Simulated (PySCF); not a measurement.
**C₃H₁₀Si₂: NMR shifts at several levels of theory**

How much do the NMR shifts of C₃H₁₀Si₂ (`C[SiH]1C[SiH2]C1`) depend on the level of theory, and what does each level cost?

Programs: PySCF 2.14.0, with density-fitted response routines of our own. Each step states its level of theory. These are calculated values for one molecule in the gas phase, unless marked as measured. Atoms count from 0, in the outputs and in this text.

### 1 The molecule as given

15 atoms, charge 0, multiplicity 1; geometry from: PBE0-D3(BJ)/def2-SVP.

Bonds of the start (Å): C0–Si1 1.88, Si1–C2 1.91, C2–Si3 1.90, Si3–C4 1.90, C4–Si1 1.91, C0–H5 1.10, C0–H6 1.10, C0–H7 1.10, Si1–H8 1.50, C2–H9 1.10, C2–H10 1.10, Si3–H11 1.50, Si3–H12 1.50, C4–H13 1.10, C4–H14 1.10.

### 2 NMR shieldings: HF/pcSseg-1

The job: settings as JSON, then the geometry in Å.

```
{"job": {"kind": "nmr", "xc": "HF", "basis": "pcSseg-1", "pop": false}, "charge": 0, "multiplicity": 1}
C      1.962305    -0.209560    -0.881519
Si     0.689877    -0.318592     0.492801
C     -0.898786    -1.240008    -0.028454
Si    -1.819959     0.421491     0.098537
C     -0.273069     1.305582     0.769718
H      2.390192    -1.200122    -1.099538
H      1.496722     0.170976    -1.804444
H      2.786811     0.467987    -0.610129
H      1.317612    -0.861739     1.740510
H     -1.243792    -2.002123     0.687328
H     -0.872205    -1.697407    -1.029399
H     -2.987414     0.416292     1.035477
H     -2.274029     0.947638    -1.227264
H     -0.356821     1.604217     1.826477
H      0.075435     2.176830     0.194503
```

Level: GIAO HF/pcSseg-1 NMR shielding, non-relativistic, gas phase.

Command:

```console
> OMP_NUM_THREADS=1 python probes_run.py task.json out
```

This one command runs all jobs of the session in turn.

Log:

```text
final grid: 111200 points
cycle   1  E = -697.1926017820  dE =  4.888e-01  |g| = 3.536e-01  |ddm| = 3.237e+00
cycle   2  E = -697.2430737755  dE = -5.047e-02  |g| = 9.204e-02  |ddm| = 5.004e-01
cycle   3  E = -697.2471874092  dE = -4.114e-03  |g| = 2.820e-02  |ddm| = 1.842e-01
cycle   4  E = -697.2474065043  dE = -2.191e-04  |g| = 4.154e-03  |ddm| = 3.431e-02
cycle   5  E = -697.2474153252  dE = -8.821e-06  |g| = 1.565e-03  |ddm| = 9.831e-03
cycle   6  E = -697.2474163149  dE = -9.897e-07  |g| = 3.239e-04  |ddm| = 2.416e-03
cycle   7  E = -697.2474163934  dE = -7.848e-08  |g| = 7.380e-05  |ddm| = 1.010e-03
cycle   8  E = -697.2474163972  dE = -3.811e-09  |g| = 1.730e-05  |ddm| = 2.064e-04
cycle   9  E = -697.2474163974  dE = -1.817e-10  |g| = 4.065e-06  |ddm| = 4.181e-05
converged SCF energy = -697.2474163974

GIAO shielding tensors (ppm)
atom      isotropic    diamagn.    paramagn.     s11        s22        s33       span
  0 C      190.502     254.043     -63.541    183.626    193.318    194.563     10.937
  1 Si     398.601     877.390    -478.789    367.655    411.458    416.690     49.035
  2 C      198.754     260.550     -61.796    189.983    199.298    206.982     16.999
  3 Si     425.729     876.351    -450.622    401.640    414.307    461.240     59.600
  4 C      198.800     260.516     -61.716    189.896    199.473    207.031     17.135
  5 H       31.321      29.947       1.374     26.800     28.089     39.074     12.274
  6 H       31.370      32.286      -0.916     27.016     29.930     37.163     10.147
  7 H       31.310      29.946       1.364     26.774     28.076     39.079     12.305
  8 H       27.086      29.767      -2.681     24.217     24.696     32.346      8.128
  9 H       31.462      31.353       0.109     27.209     27.745     39.431     12.223
 10 H       31.750      32.532      -0.782     27.276     28.724     39.249     11.973
 11 H       27.197      28.908      -1.711     23.652     25.023     32.916      9.264
 12 H       27.228      29.312      -2.084     24.078     24.981     32.625      8.547
 13 H       31.458      31.348       0.111     27.232     27.758     39.384     12.152
 14 H       31.743      32.459      -0.716     27.255     28.655     39.320     12.065
```

Wall time 6.3 s (1 thread of Arm Neoverse V1, shared host); peak memory 0.83 GiB.

The references, computed at this level on geometries of the same kind, shield at (ppm): 1H TMS 31.69, 13C TMS 190.8, 29Si TMS 393.4. Their shielding less the atom's gives the shift. The references are single molecules in the gas phase. Atoms listed in one row are averaged.

```tsv
atoms	environment	σ (ppm)	δ (ppm)
C0	methyl carbon bonded to Si	190.5	0.3
C2, C4	sp3 CH2 bonded to 2 Si	198.8	-7.9
H8	hydrogen on a silicon bonded to 3 C, in a 4-membered ring	27.09	4.60
H11	hydrogen on a silicon bonded to 2 C, in a 4-membered ring	27.20	4.49
H12	hydrogen on a silicon bonded to 2 C, in a 4-membered ring	27.23	4.46
H5, H6, H7	hydrogen on a methyl carbon bonded to Si	31.33	0.35
H9, H13	hydrogen on an sp3 CH2 bonded to 2 Si	31.46	0.23
H10, H14	hydrogen on an sp3 CH2 bonded to 2 Si	31.75	-0.06
Si1	silicon bonded to 3 C, H, in a 4-membered ring	398.6	-5.2
Si3	silicon bonded to 2 C, 2 H, in a 4-membered ring	425.7	-32.3
```

Ring of atoms Si1, C2, Si3, C4: NICS(0) -1.3, NICS(1) -1.6, NICS(1)zz 2.8 ppm (means of both faces).

### 3 NMR shieldings: LDA/pcSseg-1

Same as in step 2 but for these lines:

```diff
@@ -1,2 +1,2 @@
-{"job": {"kind": "nmr", "xc": "HF", "basis": "pcSseg-1", "pop": false}, "charge": 0, "multiplicity": 1}
+{"job": {"kind": "nmr", "xc": "LDA", "basis": "pcSseg-1", "pop": false}, "charge": 0, "multiplicity": 1}
 C      1.962305    -0.209560    -0.881519
```

With the program's defaults for keys left out, this is: GIAO LDA/pcSseg-1 NMR shielding, non-relativistic, gas phase.

Log:

```text
coarse grid: 12712 points
cycle   1  E = -695.6515469533  dE =  1.608e-01  |g| = 7.970e-01  |ddm| = 3.464e+00
cycle   2  E = -695.2909788915  dE =  3.606e-01  |g| = 1.345e+00  |ddm| = 2.337e+00
cycle   3  E = -695.8106382988  dE = -5.197e-01  |g| = 1.206e-01  |ddm| = 1.835e+00
cycle   4  E = -695.8146179993  dE = -3.980e-03  |g| = 5.398e-02  |ddm| = 2.274e-01
cycle   5  E = -695.8153163893  dE = -6.984e-04  |g| = 1.553e-02  |ddm| = 6.177e-02
cycle   6  E = -695.8153821309  dE = -6.574e-05  |g| = 3.872e-03  |ddm| = 2.156e-02
cycle   7  E = -695.8153866822  dE = -4.551e-06  |g| = 4.549e-04  |ddm| = 5.986e-03
final grid: 111200 points
cycle   8  E = -695.8448632598  dE = -2.153e-05  |g| = 3.152e-03  |ddm| = 1.889e-02
cycle   9  E = -695.8448580656  dE =  5.194e-06  |g| = 5.433e-03  |ddm| = 7.954e-03
cycle  10  E = -695.8448658699  dE = -7.804e-06  |g| = 3.330e-04  |ddm| = 5.417e-03
cycle  11  E = -695.8448658988  dE = -2.881e-08  |g| = 1.460e-04  |ddm| = 5.987e-04
cycle  12  E = -695.8448659041  dE = -5.338e-09  |g| = 3.305e-05  |ddm| = 1.703e-04
cycle  13  E = -695.8448659044  dE = -2.938e-10  |g| = 1.034e-05  |ddm| = 5.143e-05
converged SCF energy = -695.8448659044

GIAO shielding tensors (ppm)
atom      isotropic    diamagn.    paramagn.     s11        s22        s33       span
  0 C      180.104     253.673     -73.569    170.083    183.088    187.142     17.059
  1 Si     318.153     882.367    -564.214    274.412    325.512    354.533     80.120
  2 C      185.651     257.417     -71.765    173.111    186.161    197.682     24.571
  3 Si     353.817     881.241    -527.423    314.075    338.544    408.833     94.759
  4 C      185.730     257.402     -71.672    173.036    186.475    197.678     24.642
  5 H       30.428      29.036       1.392     26.246     27.351     37.686     11.440
  6 H       30.319      31.150      -0.830     26.324     29.104     35.530      9.205
  7 H       30.421      29.034       1.388     26.233     27.334     37.696     11.463
  8 H       25.180      28.994      -3.813     22.681     23.061     29.800      7.119
  9 H       30.119      30.145      -0.026     26.370     26.989     36.999     10.629
 10 H       30.510      31.136      -0.626     26.625     27.865     37.040     10.415
 11 H       25.421      28.041      -2.621     21.903     23.745     30.614      8.710
 12 H       25.462      28.453      -2.991     22.293     23.700     30.393      8.101
 13 H       30.105      30.135      -0.030     26.387     26.986     36.941     10.554
 14 H       30.514      31.080      -0.566     26.609     27.806     37.125     10.516
```

Wall time 17 s (1 thread of Arm Neoverse V1, shared host); peak memory 0.9 GiB.

Key values: δ C0 0.6, C2 -5.0, Si1 0.2, Si3 -35.5, H8 5.65, H11 5.41 ppm (means over like atoms).

### 4 NMR shieldings: PBE/pcSseg-1

Same as in step 3 but for these lines:

```diff
@@ -1,2 +1,2 @@
-{"job": {"kind": "nmr", "xc": "LDA", "basis": "pcSseg-1", "pop": false}, "charge": 0, "multiplicity": 1}
+{"job": {"kind": "nmr", "xc": "PBE", "basis": "pcSseg-1", "pop": false}, "charge": 0, "multiplicity": 1}
 C      1.962305    -0.209560    -0.881519
```

Level: GIAO PBE/pcSseg-1 NMR shielding, non-relativistic, gas phase.

Log:

```text
coarse grid: 12712 points
cycle   1  E = -698.6350426475  dE =  1.552e-01  |g| = 7.649e-01  |ddm| = 3.465e+00
cycle   2  E = -698.3369298091  dE =  2.981e-01  |g| = 1.246e+00  |ddm| = 2.185e+00
cycle   3  E = -698.7834791169  dE = -4.465e-01  |g| = 1.128e-01  |ddm| = 1.683e+00
cycle   4  E = -698.7871617056  dE = -3.683e-03  |g| = 4.648e-02  |ddm| = 2.121e-01
cycle   5  E = -698.7876796908  dE = -5.180e-04  |g| = 1.383e-02  |ddm| = 5.508e-02
cycle   6  E = -698.7877323244  dE = -5.263e-05  |g| = 3.623e-03  |ddm| = 1.888e-02
cycle   7  E = -698.7877362861  dE = -3.962e-06  |g| = 3.558e-04  |ddm| = 5.458e-03
final grid: 111200 points
cycle   8  E = -698.8270971166  dE = -7.960e-06  |g| = 1.207e-02  |ddm| = 2.481e-02
cycle   9  E = -698.8270225811  dE =  7.454e-05  |g| = 2.044e-02  |ddm| = 3.137e-02
cycle  10  E = -698.8271343973  dE = -1.118e-04  |g| = 1.189e-03  |ddm| = 2.129e-02
cycle  11  E = -698.8271347078  dE = -3.105e-07  |g| = 4.804e-04  |ddm| = 1.851e-03
cycle  12  E = -698.8271347668  dE = -5.905e-08  |g| = 4.634e-05  |ddm| = 4.854e-04
cycle  13  E = -698.8271347675  dE = -6.346e-10  |g| = 1.518e-05  |ddm| = 8.826e-05
converged SCF energy = -698.8271347675

GIAO shielding tensors (ppm)
atom      isotropic    diamagn.    paramagn.     s11        s22        s33       span
  0 C      179.215     252.898     -73.684    170.313    181.926    185.405     15.092
  1 Si     335.041     882.056    -547.015    293.072    344.024    368.026     74.954
  2 C      185.050     257.357     -72.307    173.343    185.970    195.835     22.492
  3 Si     368.253     880.842    -512.589    331.140    354.307    419.313     88.172
  4 C      185.116     257.345     -72.229    173.261    186.246    195.841     22.580
  5 H       30.796      29.429       1.367     26.780     27.827     37.781     11.002
  6 H       30.722      31.659      -0.938     26.872     29.554     35.739      8.866
  7 H       30.789      29.429       1.360     26.766     27.812     37.790     11.024
  8 H       25.810      29.555      -3.745     23.348     23.661     30.421      7.073
  9 H       30.574      30.645      -0.071     26.913     27.504     37.304     10.392
 10 H       30.934      31.703      -0.769     27.116     28.362     37.325     10.209
 11 H       26.020      28.575      -2.555     22.538     24.325     31.196      8.658
 12 H       26.068      29.060      -2.993     22.944     24.283     30.975      8.031
 13 H       30.561      30.633      -0.071     26.931     27.504     37.249     10.318
 14 H       30.937      31.647      -0.711     27.101     28.303     37.405     10.305
```

Run time: 19 s. Hardware: 1 thread of Arm Neoverse V1, shared host; peak memory 0.8 GiB.

Key values: δ C0 0.8, C2 -5.1, Si1 -0.4, Si3 -33.6, H8 5.39, H11 5.18 ppm (means over like atoms).

### 5 Shielding tensors: BLYP/pcSseg-1

Same as in step 4 but for these lines:

```diff
@@ -1,2 +1,2 @@
-{"job": {"kind": "nmr", "xc": "PBE", "basis": "pcSseg-1", "pop": false}, "charge": 0, "multiplicity": 1}
+{"job": {"kind": "nmr", "xc": "BLYP", "basis": "pcSseg-1", "pop": false}, "charge": 0, "multiplicity": 1}
 C      1.962305    -0.209560    -0.881519
```

Level: GIAO BLYP/pcSseg-1 NMR shielding, non-relativistic, gas phase.

Log:

```text
coarse grid: 12712 points
cycle   1  E = -698.9981760407  dE =  1.677e-01  |g| = 8.195e-01  |ddm| = 3.484e+00
cycle   2  E = -698.6483420231  dE =  3.498e-01  |g| = 1.338e+00  |ddm| = 2.330e+00
cycle   3  E = -699.1655851997  dE = -5.172e-01  |g| = 1.266e-01  |ddm| = 1.826e+00
cycle   4  E = -699.1702467274  dE = -4.662e-03  |g| = 5.449e-02  |ddm| = 2.472e-01
cycle   5  E = -699.1709541247  dE = -7.074e-04  |g| = 1.658e-02  |ddm| = 6.431e-02
cycle   6  E = -699.1710291215  dE = -7.500e-05  |g| = 4.300e-03  |ddm| = 2.173e-02
cycle   7  E = -699.1710345405  dE = -5.419e-06  |g| = 3.958e-04  |ddm| = 6.336e-03
final grid: 111200 points
cycle   8  E = -699.2125518642  dE = -1.534e-05  |g| = 8.177e-03  |ddm| = 2.328e-02
cycle   9  E = -699.2125170750  dE =  3.479e-05  |g| = 1.389e-02  |ddm| = 2.189e-02
cycle  10  E = -699.2125689711  dE = -5.190e-05  |g| = 9.423e-04  |ddm| = 1.482e-02
cycle  11  E = -699.2125691703  dE = -1.992e-07  |g| = 3.036e-04  |ddm| = 1.310e-03
cycle  12  E = -699.2125691938  dE = -2.348e-08  |g| = 4.627e-05  |ddm| = 3.200e-04
cycle  13  E = -699.2125691943  dE = -5.439e-10  |g| = 1.712e-05  |ddm| = 8.176e-05
converged SCF energy = -699.2125691943

GIAO shielding tensors (ppm)
atom      isotropic    diamagn.    paramagn.     s11        s22        s33       span
  0 C      174.247     251.485     -77.238    165.412    176.549    180.780     15.368
  1 Si     323.586     881.834    -558.249    280.345    333.963    356.449     76.104
  2 C      179.341     256.426     -77.084    166.361    180.940    190.723     24.363
  3 Si     357.620     880.572    -522.952    319.037    344.934    408.890     89.853
  4 C      179.407     256.413     -77.006    166.292    181.215    190.713     24.422
  5 H       30.962      29.541       1.421     27.146     28.131     37.609     10.463
  6 H       30.919      31.924      -1.005     27.285     29.822     35.649      8.365
  7 H       30.956      29.543       1.413     27.133     28.117     37.619     10.486
  8 H       26.111      29.851      -3.740     23.689     23.971     30.672      6.984
  9 H       30.777      30.764       0.013     27.308     27.890     37.133      9.825
 10 H       31.129      31.933      -0.804     27.507     28.724     37.155      9.648
 11 H       26.318      28.851      -2.533     22.875     24.643     31.435      8.559
 12 H       26.374      29.464      -3.090     23.288     24.608     31.225      7.937
 13 H       30.766      30.753       0.014     27.327     27.891     37.082      9.756
 14 H       31.130      31.874      -0.744     27.493     28.666     37.232      9.739
```

It took 19 s on 1 thread of Arm Neoverse V1, shared host; peak memory 0.81 GiB.

This run: δ C0 1.1, C2 -4.1, Si1 -0.1, Si3 -34.2, H8 5.25, H11 5.04 ppm (means over like atoms).

### 6 NMR shieldings: BP86/pcSseg-1

Same as in step 5 but for these lines:

```diff
@@ -1,2 +1,2 @@
-{"job": {"kind": "nmr", "xc": "BLYP", "basis": "pcSseg-1", "pop": false}, "charge": 0, "multiplicity": 1}
+{"job": {"kind": "nmr", "xc": "BP86", "basis": "pcSseg-1", "pop": false}, "charge": 0, "multiplicity": 1}
 C      1.962305    -0.209560    -0.881519
```

Method: GIAO BP86/pcSseg-1 NMR shielding, non-relativistic, gas phase.

Log:

```text
coarse grid: 12712 points
cycle   1  E = -699.1703493623  dE =  1.529e-01  |g| = 7.539e-01  |ddm| = 3.467e+00
cycle   2  E = -698.8922527714  dE =  2.781e-01  |g| = 1.215e+00  |ddm| = 2.066e+00
cycle   3  E = -699.3145896782  dE = -4.223e-01  |g| = 1.094e-01  |ddm| = 1.578e+00
cycle   4  E = -699.3180769816  dE = -3.487e-03  |g| = 4.482e-02  |ddm| = 2.066e-01
cycle   5  E = -699.3185617211  dE = -4.847e-04  |g| = 1.299e-02  |ddm| = 5.186e-02
cycle   6  E = -699.3186098518  dE = -4.813e-05  |g| = 3.461e-03  |ddm| = 1.782e-02
cycle   7  E = -699.3186133875  dE = -3.536e-06  |g| = 3.458e-04  |ddm| = 5.211e-03
final grid: 111200 points
cycle   8  E = -699.3579359549  dE = -2.498e-05  |g| = 4.497e-03  |ddm| = 2.037e-02
cycle   9  E = -699.3579271366  dE =  8.818e-06  |g| = 6.961e-03  |ddm| = 1.010e-02
cycle  10  E = -699.3579402731  dE = -1.314e-05  |g| = 6.733e-04  |ddm| = 7.148e-03
cycle  11  E = -699.3579403152  dE = -4.205e-08  |g| = 2.707e-04  |ddm| = 1.054e-03
cycle  12  E = -699.3579403349  dE = -1.975e-08  |g| = 3.231e-05  |ddm| = 2.965e-04
cycle  13  E = -699.3579403352  dE = -2.558e-10  |g| = 1.310e-05  |ddm| = 5.585e-05
converged SCF energy = -699.3579403352

GIAO shielding tensors (ppm)
atom      isotropic    diamagn.    paramagn.     s11        s22        s33       span
  0 C      178.888     253.401     -74.514    170.090    181.678    184.896     14.806
  1 Si     334.004     882.182    -548.177    291.721    343.275    367.016     75.295
  2 C      184.520     257.903     -73.383    172.589    185.674    195.296     22.707
  3 Si     366.653     880.877    -514.223    329.260    353.393    417.308     88.048
  4 C      184.585     257.889     -73.304    172.507    185.941    195.306     22.799
  5 H       30.867      29.506       1.361     26.855     27.920     37.825     10.970
  6 H       30.795      31.823      -1.028     26.961     29.644     35.778      8.817
  7 H       30.859      29.506       1.353     26.840     27.905     37.834     10.994
  8 H       25.893      29.660      -3.768     23.422     23.737     30.519      7.097
  9 H       30.658      30.715      -0.058     27.023     27.599     37.350     10.327
 10 H       31.005      31.814      -0.809     27.195     28.461     37.359     10.164
 11 H       26.107      28.647      -2.540     22.622     24.396     31.302      8.680
 12 H       26.155      29.157      -3.002     23.032     24.364     31.070      8.038
 13 H       30.645      30.704      -0.059     27.041     27.600     37.295     10.254
 14 H       31.007      31.756      -0.748     27.180     28.402     37.440     10.260
```

Wall time 19 s (1 thread of Arm Neoverse V1, shared host); peak memory 0.81 GiB.

Key values: δ C0 0.9, C2 -4.8, Si1 -0.1, Si3 -32.7, H8 5.37, H11 5.16 ppm (means over like atoms).

### 7 Shielding tensors: OPBE/pcSseg-1

Same as in step 6 but for these lines:

```diff
@@ -1,2 +1,2 @@
-{"job": {"kind": "nmr", "xc": "BP86", "basis": "pcSseg-1", "pop": false}, "charge": 0, "multiplicity": 1}
+{"job": {"kind": "nmr", "xc": "OPBE", "basis": "pcSseg-1", "pop": false}, "charge": 0, "multiplicity": 1}
 C      1.962305    -0.209560    -0.881519
```

Method: GIAO OPBE/pcSseg-1 NMR shielding, non-relativistic, gas phase.

Log:

```text
coarse grid: 12712 points
cycle   1  E = -699.0326535258  dE =  1.065e-01  |g| = 6.618e-01  |ddm| = 3.462e+00
cycle   2  E = -698.8325814875  dE =  2.001e-01  |g| = 1.049e+00  |ddm| = 1.958e+00
cycle   3  E = -699.1513812868  dE = -3.188e-01  |g| = 8.584e-02  |ddm| = 1.425e+00
cycle   4  E = -699.1535318610  dE = -2.151e-03  |g| = 3.530e-02  |ddm| = 1.577e-01
cycle   5  E = -699.1538394148  dE = -3.076e-04  |g| = 9.689e-03  |ddm| = 4.349e-02
cycle   6  E = -699.1538661156  dE = -2.670e-05  |g| = 2.793e-03  |ddm| = 1.419e-02
cycle   7  E = -699.1538684127  dE = -2.297e-06  |g| = 3.524e-04  |ddm| = 4.257e-03
final grid: 111200 points
cycle   8  E = -699.1732837468  dE = -1.292e-04  |g| = 1.155e-02  |ddm| = 3.968e-02
cycle   9  E = -699.1732548683  dE =  2.888e-05  |g| = 1.384e-02  |ddm| = 2.393e-02
cycle  10  E = -699.1733042551  dE = -4.939e-05  |g| = 3.000e-03  |ddm| = 1.728e-02
cycle  11  E = -699.1733063477  dE = -2.093e-06  |g| = 5.910e-04  |ddm| = 3.733e-03
cycle  12  E = -699.1733064442  dE = -9.646e-08  |g| = 8.575e-05  |ddm| = 6.973e-04
cycle  13  E = -699.1733064457  dE = -1.521e-09  |g| = 3.588e-05  |ddm| = 1.338e-04
cycle  14  E = -699.1733064461  dE = -3.633e-10  |g| = 4.646e-06  |ddm| = 5.146e-05
converged SCF energy = -699.1733064461

GIAO shielding tensors (ppm)
atom      isotropic    diamagn.    paramagn.     s11        s22        s33       span
  0 C      184.532     254.115     -69.584    176.590    187.250    189.755     13.165
  1 Si     361.932     882.267    -520.335    324.225    370.502    391.068     66.843
  2 C      191.026     258.678     -67.652    181.546    191.567    199.964     18.418
  3 Si     391.682     881.098    -489.417    360.477    376.116    438.452     77.975
  4 C      191.079     258.666     -67.587    181.436    191.812    199.988     18.551
  5 H       30.836      29.567       1.269     26.702     27.802     38.002     11.300
  6 H       30.741      31.722      -0.981     26.717     29.524     35.982      9.265
  7 H       30.828      29.569       1.259     26.687     27.788     38.009     11.323
  8 H       25.967      29.539      -3.572     23.452     23.802     30.648      7.196
  9 H       30.645      30.831      -0.186     26.808     27.411     37.716     10.909
 10 H       30.973      31.844      -0.871     26.952     28.262     37.705     10.753
 11 H       26.147      28.566      -2.419     22.693     24.378     31.370      8.677
 12 H       26.192      29.020      -2.829     23.110     24.327     31.139      8.029
 13 H       30.632      30.816      -0.184     26.825     27.412     37.659     10.834
 14 H       30.976      31.793      -0.816     26.939     28.203     37.787     10.848
```

Wall time 20 s (1 thread of Arm Neoverse V1, shared host); peak memory 0.81 GiB.

This run: δ C0 0.6, C2 -5.9, Si1 -1.6, Si3 -31.4, H8 5.26, H11 5.08 ppm (means over like atoms).

[end of part 1 of 2]
